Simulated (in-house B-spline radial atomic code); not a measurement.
# Tl⁴⁶⁺: excited configurations

How much energy does it take to promote electrons of Tl⁴⁶⁺ to other shells? Each configuration is solved by itself and compared with the reference.

Method: non-relativistic Hartree-Fock, average of configuration, point nucleus, basis-set limit. Code: in-house B-spline radial atomic code version 1.

### Step 1. What is computed

| Item | Value |
| --- | --- |
| element | thallium (Z = 81) |
| charge | +46 |
| electrons | 35 |
| configuration | [Ar] 3d10 4s2 4p5 |
| Hamiltonian | non-relativistic |
| nucleus | point |

The outer shells:

[Ar] 3d10 4s2 4p5
```
[Ar] core
3d [↑↓][↑↓][↑↓][↑↓][↑↓]
4s [↑↓]
4p [↑↓][↑↓][↑ ]
```

The boxes draw the filling by Hund's rule, which heavy ions in jj coupling don't follow; these runs average over all states of the configuration.

Settings, as recorded:

```ini
Z = 81
electrons = 35.0
configuration = [Ar] 3d10 4s2 4p5
hamiltonian = nr
method = hf
spin_polarised = False
```

This reference run was done before. Its total energy is -17505.546348 hartree, and its levels are (the highest eight at most):

```csv
orbital,occupation,energy (eV),<r> (bohr)
1s,2,-79900.6,0.01869
2s,2,-15476.5,0.07847
2p,6,-14968.6,0.06636
3s,2,-5371.92,0.1938
3p,6,-5136.22,0.1844
3d,10,-4708.49,0.1607
4s,2,-2586.07,0.3811
4p,5,-2475.51,0.3771
```

### Step 2. Configuration [Ar] 3d9 4s2 4p4 5p1 5g1

Settings, as recorded:

```ini
Z = 81
electrons = 35.0
configuration = [Ar] 3d9 4s2 4p4 5p1 5g1
hamiltonian = nr
method = hf
spin_polarised = False
```

Main fields of the result record, rounded:

```text
status: converged
scf [iteration, energy, orbital gradient]:
  - [1, -17189.454238, 9.69]
  - [2, -17337.6320103, 1.49]
  - [3, -17339.9729535, 0.643]
  - [4, -17340.4162988, 0.28]
  - [5, -17340.5171231, 0.0345]
  - [6, -17340.5189932, 0.000186]
  - [7, -17340.5189933, 7.66e-06]
  - [8, -17340.5189933, 9.87e-08]
energy [hartree]: {"total": -17340.5189933, "kinetic": 17340.5190067, "nuclear": -37843.434627, "coulomb": 3411.43984702, "exact_exchange": -249.043219968}
orbitals [hartree, bohr; first row names the columns]:
  - ["name", "occ", "eps", "<r>"]
  - ["1s", 2.0, -2942.0048, 0.018687]
  - ["2s", 2.0, -574.00943, 0.078405]
  - ["2p", 6.0, -555.45292, 0.066296]
  - ["3s", 2.0, -200.86542, 0.19277]
  - ["3p", 6.0, -192.28421, 0.18338]
  - ["3d", 9.0, -177.1341, 0.15954]
  - ["4s", 2.0, -96.495331, 0.37739]
  - ["4p", 4.0, -92.650227, 0.37266]
  - ["5p", 1.0, -54.498092, 0.63352]
  - ["5g", 1.0, -45.643673, 0.55298]
sum_r [bohr^k]: {"-1": 467.2029, "1": 6.945607, "2": 2.360455}
energy_minus_base [hartree]: 165.027355
```

Run time: 0.13 s. Hardware: 1 thread, shared host.

energy_minus_base is the energy less that of the reference run.

### Step 3. Energies above the reference

| net move | configuration | energy above the reference (eV) | largest <r> (bohr) |
| --- | --- | --- | --- |
| 3d, 4p → 5g, 5p | [Ar] 3d9 4s2 4p4 5p1 5g1 | 4490.62 | 0.634 |

The promotion costs 4490.62 eV. 1 of them lies more than 2 % above the ionisation threshold that Koopmans' theorem gives (2475.51 eV), where such states can decay by emitting an electron. Two partly filled shells share a symmetry and can mix in the average, which may lower the energy, for: 3d, 4p → 5g, 5p. These are averages over configurations, without correlation, not spectroscopic levels.
